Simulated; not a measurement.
# ZnCd2Se3: one candidate of a structure search, part 3 of 3

Where does this trial cell of ZnCd2Se3 go when cell and atoms are let free?

DFT PBE, scalar-relativistic, plane waves, PAW. Earlier steps stand in the parts before.

### 4 Final relaxation

The end of the coarse run is made exact in the group found at a tolerance of 0.06 Å and reduced to its primitive cell.

Contents of input.yaml:

```yaml
crystal:
  lattice:
    - [4.2618292658, 0.0, 0.0]
    - [-2.1309146329, 3.6908524108, 0.0]
    - [0.0, 0.0, 21.1006395838]
  atoms:
    - { symbol: Zn, position: [0.6666666667, 0.3333333333, 0.5050057919] }
    - { symbol: Zn, position: [0.6666666667, 0.3333333333, 0.831343693] }
    - { symbol: Cd, position: [0.3333333333, 0.6666666667, 0.9955555595] }
    - { symbol: Cd, position: [0.3333333333, 0.6666666667, 0.3430492159] }
    - { symbol: Cd, position: [0.3333333333, 0.6666666667, 0.6694129281] }
    - { symbol: Cd, position: [0.6666666667, 0.3333333333, 0.1692081896] }
    - { symbol: Se, position: [0.3333333333, 0.6666666667, 0.1223485744] }
    - { symbol: Se, position: [0.3333333333, 0.6666666667, 0.4701114443] }
    - { symbol: Se, position: [0.3333333333, 0.6666666667, 0.7965640009] }
    - { symbol: Se, position: [0.6666666667, 0.3333333333, 0.2958959322] }
    - { symbol: Se, position: [0.6666666667, 0.3333333333, 0.6225381596] }
    - { symbol: Se, position: [0.6666666667, 0.3333333333, 0.9489664905] }
basis:
  ecutwfc: 420
kpoints:
  mp_grid: { grid: [12, 12, 2] }
hamiltonian:
  xc: pbe
scf:
  occupations: { method: gaussian, width: 0.02 }
output:
  forces: true
  stress: true
  eigenvalues: true
relax:
  adjacent_minimum: "off"
  f_tol: 0.01
  max_steps: 80
  cell: { stress_tol: 0.05 }
```

Launch:

```sh
> dft run input.yaml --threads 1 --pin off --max-ram 2560MiB --backend cpu --events-out ev --progress --plain --runs-dir out
```

The program printed:

```text
Warning: RAYON_NUM_THREADS=1 ignored (pool sized by the plan → 1); use --threads N
Engine: dft, x86_64-unknown-linux-gnu
Pseudopotentials: kind: paw
Pseudopotential: Zn, paw, valence charge 12, recommended cutoff 420 eV (normal), Zn.paw
Pseudopotential: Cd, paw, valence charge 20, recommended cutoff 420 eV (normal), Cd.paw
Pseudopotential: Se, paw, valence charge 16, recommended cutoff 420 eV (normal), Se.paw
Functional definition: PBE
  parameter kappa = 0.804
  parameter beta = 0.06672455060314922
  exchange = pbe_x(kappa = kappa, mu = beta*pi^2/3)
  correlation = pbe_c(beta = beta)
Crystal: 12 atoms, lattice volume = 331.908 Å³
Basis set: ecut = 420 eV, 6437 PW (Γ), exchange–correlation on 60×60×288 points (8 copies of the dense FFT grid, shifted against one another)
Bands: 120, of which v1, the nominal top of the filled ones, is band 100 counted from 1 (99 counted from 0)
Symmetry: 6 space group operations
Space group: P3m1 (ITA 156), of the structure as read, at distance tolerance 6.9e-5 Å
k-points: 38 of 288 (time reversal used)
Non-local potential: Zn, projectors of the file, l = 0: 2, l = 1: 2, l = 2: 3, l = 3: 1
Non-local potential: Cd, projectors of the file, l = 0: 3, l = 1: 2, l = 2: 2, l = 3: 1
Non-local potential: Se, projectors of the file, l = 0: 2, l = 1: 2, l = 2: 3, l = 3: 1
PAW form: soft (Blöchl's): semilocal exchange-correlation on the pseudo side does not see the compensation charge
PAW one-centre angular grid: Zn, 590 points (default); XC on 64 Gauss nodes
PAW one-centre angular grid: Cd, 590 points (default); XC on 64 Gauss nodes
PAW one-centre angular grid: Se, 590 points (default); XC on 64 Gauss nodes
Initial density: superposition of atomic densities (neutral atoms: chi_scale 0, normalization atom), corrected by the library's trained network
Initial wavefunctions: pseudopotential atomic-orbital guess
Functional: x = pbe(κ = 0.804, μ = 0.2195149727645171), c = pbe(β = 0.06672455060314922)
SCF iter   1: F=—  HF=-72477.966425 eV  |F-HF|=—  |Δ(HF+E_count)|=         —  Δρ=9.83e-4  dr2=9.67e-3  ethr=1.77e-3  ⟨swp⟩=6.1  Hψ=16001  notcnv=0  defer=20
preconditioner: auto → Resta (q_TF=auto, 2.507 Å⁻¹)  ε∞=4.5  [insulator: Δε(μ)=0.541 eV  Ē_g=11.353 eV  σ=0.020 eV  W_gap=1.00  n_scr=94 (ndim 8)  ℏωp=21.2 eV  f_vac=0.189  D(μ)=0.00/eV (n_scr^D=0)  ε∞_Penn≈4.5]
SCF iter   2: F=—  HF=-72477.968476 eV  |F-HF|=—  |Δ(HF+E_count)|=   2.05e-3  Δρ=5.40e-4  dr2=1.89e-3  ethr=4.83e-6  ⟨swp⟩=2.1  Hψ=7425  notcnv=0  defer=515
SCF iter   3: F=—  HF=-72477.968543 eV  |F-HF|=—  |Δ(HF+E_count)|=   6.71e-5  Δρ=2.36e-4  dr2=2.21e-4  ethr=9.46e-7  ⟨swp⟩=2.0  Hψ=6118  notcnv=0  defer=515
SCF iter   4: F=—  HF=-72477.968627 eV  |F-HF|=—  |Δ(HF+E_count)|=   8.40e-5  Δρ=1.36e-4  dr2=7.05e-5  ethr=1.11e-7  ⟨swp⟩=2.0  Hψ=5353  notcnv=0  defer=515
SCF iter   5: F=—  HF=-72477.968437 eV  |F-HF|=—  |Δ(HF+E_count)|=   1.90e-4  Δρ=6.61e-5  dr2=2.04e-5  ethr=3.53e-8  ⟨swp⟩=2.0  Hψ=5077  notcnv=0  defer=515
SCF iter   6: F=—  HF=-72477.968461 eV  |F-HF|=—  |Δ(HF+E_count)|=   2.34e-5  Δρ=2.08e-5  dr2=2.28e-6  ethr=1.02e-8  ⟨swp⟩=2.0  Hψ=6062  notcnv=0  defer=515
SCF iter   7: F=—  HF=-72477.968464 eV  |F-HF|=—  |Δ(HF+E_count)|=   3.34e-6  Δρ=8.51e-6  dr2=2.83e-7  ethr=1.14e-9  ⟨swp⟩=2.0  Hψ=6766  notcnv=0  defer=515
SCF iter   8: F=-72477.968465 eV  HF=-72477.968465 eV  |F-HF|=3.30e-8  |Δ(HF+E_count)|=   6.57e-7  Δρ=2.28e-6  dr2=2.29e-8  ethr=5.00e-11  ⟨swp⟩=9.1  Hψ=21666  notcnv=0
SCF 1 converged in 8 iterations: F = -72477.968465 eV  dr2 = 2.29e-8
relax step   1: F+E_penalty+E_count = -72477.96846457 eV  Δ(F+E_penalty+E_count) = +0.000e0 eV  max|allowed force component| = 3.418e-2 eV/Å  Δτ_max = 0.0000 Å  P = -0.020 GPa  Ω = 331.908 Å³  (8 SCF iters, dr2 threshold 1.00e-7 eV, accepted)
[... 12 lines left out ...]
relax step   2: F+E_penalty+E_count = -72477.96869314 eV  Δ(F+E_penalty+E_count) = -2.286e-4 eV  max|allowed force component| = 1.395e-2 eV/Å  Δτ_max = 0.0042 Å  P = +0.016 GPa  Ω = 331.630 Å³  energy of the carried Pulay correction = +6.579e-5 eV  (6 SCF iters, dr2 threshold 7.30e-8 eV, accepted)
[... 9 lines left out ...]
relax step   3: F+E_penalty+E_count = -72477.96870718 eV  Δ(F+E_penalty+E_count) = -1.404e-5 eV  max|allowed force component| = 3.362e-3 eV/Å  Δτ_max = 0.0011 Å  P = +0.001 GPa  Ω = 331.731 Å³  energy of the carried Pulay correction = +4.203e-5 eV  (5 SCF iters, dr2 threshold 1.22e-8 eV, accepted)
[... 9 lines left out ...]
relax step   4: F+E_penalty+E_count = -72477.96866443 eV  Δ(F+E_penalty+E_count) = +4.275e-5 eV  max|allowed force component| = 3.344e-3 eV/Å  Δτ_max = 0.0000 Å  P = +0.001 GPa  Ω = 331.731 Å³  stress off target by 8.22e-3 GPa  SCF on the basis re-selected at this cell (its energy is not comparable with the rows above)  (5 SCF iters)
basis re-selected at this cell: Δ(F+E_penalty+E_count) = +4.275e-5 eV, ΔP = +0.000 GPa vs the last step (what re-selecting the basis moved, of the pressure what is left beyond the Pulay correction that the steps carried, after the strain that the cell walked since its last selection, with what the two solves' SCF thresholds leave and, on support functions, any second-order correction that the steps lacked; it is no measure of the basis error at this ecutwfc). This SCF's stress stands 8.22e-3 GPa from its target on what of the cell is left free (relax.cell.stress_tol is 5.00e-2 GPa) and its largest allowed force component is 3.34e-3 eV/Å (relax.f_tol is 1.00e-2 eV/Å): within both
SCF converged after 5 iterations
Free energy (F): -72477.968664 eV
Harris-Foulkes:  -72477.968664 eV  (|F-HF|=1.46e-11)
Internal energy: -72477.968664 eV  (E = F + TS)
E sigma→0 (E₀):  -72477.968664 eV
Fermi energy:    6.969109 eV
--- Per-component energies (eV) ---
  E_band       = -4432.832787
  E_kinetic    = 2989.428886
  E_local      = -35218.647859  (includes V_loc(G=0)·N_el)
  E_nonlocal   = -2209.996050
  E_hartree    = 16614.329944
  E_xc         = -1603.594622
  E_vxc        = -1575.458979  (∫ρ·V_xc dr)
  E_paw        = -31460.475307  (= ΣΔE_a)
  E_vpaw       = -1646.814403  (= ΣTr[D̂ρ^β])
  E_aug_tail   = -0.004337  (compensation charges beyond the density's cutoff)
  E_ewald      = -21589.009318
  E_smearing   = -0.000000  (= −TS)
  E_closure    = -0.000000  (closes the sum)
  Σ components = -72477.968664   (vs F -72477.968664, Δ=0.00e0)
--- Forces (eV/Å), atoms counted from 1 ---
  atom   1  Zn     0.00000000    -0.00000000    -0.00283870
  atom   2  Zn     0.00000000    -0.00000000    -0.00180189
  atom   3  Cd    -0.00000000     0.00000000    -0.00132699
  atom   4  Cd    -0.00000000     0.00000000    -0.00117149
  atom   5  Cd    -0.00000000     0.00000000    -0.00128000
  atom   6  Cd     0.00000000    -0.00000000    -0.00131313
  atom   7  Se    -0.00000000     0.00000000     0.00081378
  atom   8  Se    -0.00000000     0.00000000     0.00138069
  atom   9  Se    -0.00000000     0.00000000     0.00047350
  atom  10  Se     0.00000000    -0.00000000     0.00120370
  atom  11  Se     0.00000000    -0.00000000     0.00334467
  atom  12  Se     0.00000000    -0.00000000     0.00252093
  max |Σ_I F_I| component: 5.07e-6 eV/Å
--- Stress (GPa, compression-positive) ---
       -0.003039       0.000000       0.000000
        0.000000      -0.003039      -0.000000
        0.000000      -0.000000       0.008219
  P = ⅓ Tr σ = 0.0007 GPa (0.007 kbar)
--- Band table (eV; the first three rows and the last of 38) ---
  k-point 0: bands = ["-94.9381", "-94.9269", "-94.9245", "-94.9129", "-56.0078", "-56.0078", "-56.0060", "-55.9974", "-55.9974", "-55.9946", "-55.9946", "-55.9924", "-55.9918", "-55.9839", "-55.9839", "-55.9778", "-40.1592", "-40.1592", "-40.1478", "-40.1478", "-40.1469", "-40.1457", "-40.1457", "-40.1343", "-40.1343", "-40.1333", "-39.9564", "-39.9502", "-39.9502", "-39.9479", "-39.9419", "-39.9419", "-39.9408", "-39.9381", "-39.9381", "-39.9344", "-39.9344", "-39.9319", "-39.9286", "-39.9286", "-39.9258", "-39.9258", "-39.9218", "-39.9218", "-39.9119", "-39.9119", "-5.9520", "-5.8733", "-5.7253", "-5.5614", "-5.5343", "-5.4421", "-1.1631", "-1.1631", "-1.1543", "-1.1388", "-1.1388", "-1.1382", "-1.1382", "-1.1129", "-1.1129", "-0.9983", "-0.9867", "-0.8603", "-0.8603", "-0.8496", "-0.8496", "-0.8418", "-0.8418", "-0.8230", "-0.8230", "-0.7572", "0.3214", "0.3214", "0.3344", "0.3344", "0.3910", "0.4827", "0.5390", "0.5390", "0.5521", "0.5521", "2.2075", "3.0257", "3.0972", "4.7791", "4.8715", "5.7721", "5.7721", "5.8813", "5.8813", "6.1881", "6.1881", "6.4638", "6.4638", "6.4924", "6.5021", "6.5021", "6.6835", "6.6835", "7.2543", "8.4181", "8.5521", "8.9638", "9.0429", "9.3039", "11.9567", "12.2309", "12.2960", "12.2960", "12.4017", "12.4017", "12.5887", "12.8645", "12.8645", "13.0833", "13.2836", "13.2836", "13.3416", "13.3416"]
[... 3 lines left out ...]
--- Relaxed structure (3 steps of the walk, 3 accepted, 1 SCFs on fresh bases) ---
  F+E_penalty+E_count = -72477.96866443 eV   max|allowed force component| = 3.344e-3 eV/Å   (the final SCF, on the basis selected at the relaxed cell)
  cell:  # Å, volume = 331.7307 Å³
    - [4.261915344185491, -4.425821073231135e-33, -5.0580812265498695e-33]
    - [-2.1309576720927454, 3.6909269568433345, -7.59345101137991e-20]
    - [-1.5651839604873116e-32, -4.341183422021201e-19, 21.088482832038906]
  atoms:
    - { symbol: Zn, position: [0.6666666666666666, 0.33333333333333326, 0.5047869765083266] }
    - { symbol: Zn, position: [0.6666666666666666, 0.33333333333333326, 0.8312253329748466] }
    - { symbol: Cd, position: [0.3333333333333333, 0.6666666666666666, 0.9956989056035239] }
    - { symbol: Cd, position: [0.3333333333333333, 0.6666666666666666, 0.34305326975062855] }
    - { symbol: Cd, position: [0.3333333333333333, 0.6666666666666666, 0.6694617028394796] }
    - { symbol: Cd, position: [0.6666666666666666, 0.33333333333333326, 0.16927665030843053] }
    - { symbol: Se, position: [0.3333333333333333, 0.6666666666666666, 0.12233409243913802] }
    - { symbol: Se, position: [0.3333333333333333, 0.6666666666666666, 0.4701244375127186] }
    - { symbol: Se, position: [0.3333333333333333, 0.6666666666666666, 0.7965362292703129] }
    - { symbol: Se, position: [0.6666666666666666, 0.33333333333333326, 0.2959051827735505] }
    - { symbol: Se, position: [0.6666666666666666, 0.33333333333333326, 0.6225771750417368] }
    - { symbol: Se, position: [0.6666666666666666, 0.33333333333333326, 0.9490200248773081] }
```

It took 15 min on 1 thread of AMD EPYC (Zen 3), shared host; peak memory 1.3 GiB.

The steps of the relaxation:

| step | energy from step 1 (eV/cell) | largest force component (eV/Å) | pressure (GPa) | volume (Å³) |
| --- | --- | --- | --- | --- |
| 1 | 0.0000 | 0.0342 | -0.02 | 331.91 |
| 2 | -0.0002 | 0.0140 | 0.02 | 331.63 |
| 3 | -0.0002 | 0.0034 | 0.00 | 331.73 |
| 4 | -0.0002 | 0.0033 | 0.00 | 331.73 |

Step 1 is the start. Step 4 repeats the geometry before it on a plane-wave basis chosen anew for that cell, so its energy need not be comparable with the rows above.

|  | before | after | change |
| --- | --- | --- | --- |
| a (Å) | 4.262 | 4.262 | 0.0 % |
| b (Å) | 4.262 | 4.262 | 0.0 % |
| c (Å) | 21.101 | 21.088 | -0.1 % |
| volume (Å³/atom) | 27.66 | 27.64 | -0.1 % |
| shortest distance (Å) | 2.480 | 2.484 | +0.2 % |
| space group (0.01 Å) | P3m1 | P3m1 | same |

Forces and stress were held to the start's 6 operations: a distortion of lower symmetry was not tested.

### 5 Summary of results

This closing draws on all 3 parts. Changes of volume or cell count from the first structure of part 1.

```
                              quantity                                                                        value
symmetry at the end (tolerance 0.02 Å)                                                   space group P3m1 (No. 156)
                     conventional cell  a = 4.262 Å, b = 4.262 Å, c = 21.088 Å, α = 90.00°, β = 90.00°, γ = 120.00°
                                volume                                                                27.64 Å³/atom
              energy over the elements                                                                -0.64 eV/atom
                       gap on the mesh                                                                      0.57 eV
```

In words: The space group P3m1 (No. 156) is kept, and the volume per atom grows by 12.5 % from the first guess. A negative formation energy is needed for stability but isn't enough; other structures and compounds were not set against it here. No finished test with a distortion of lower symmetry is shown, so the end may be a saddle point.
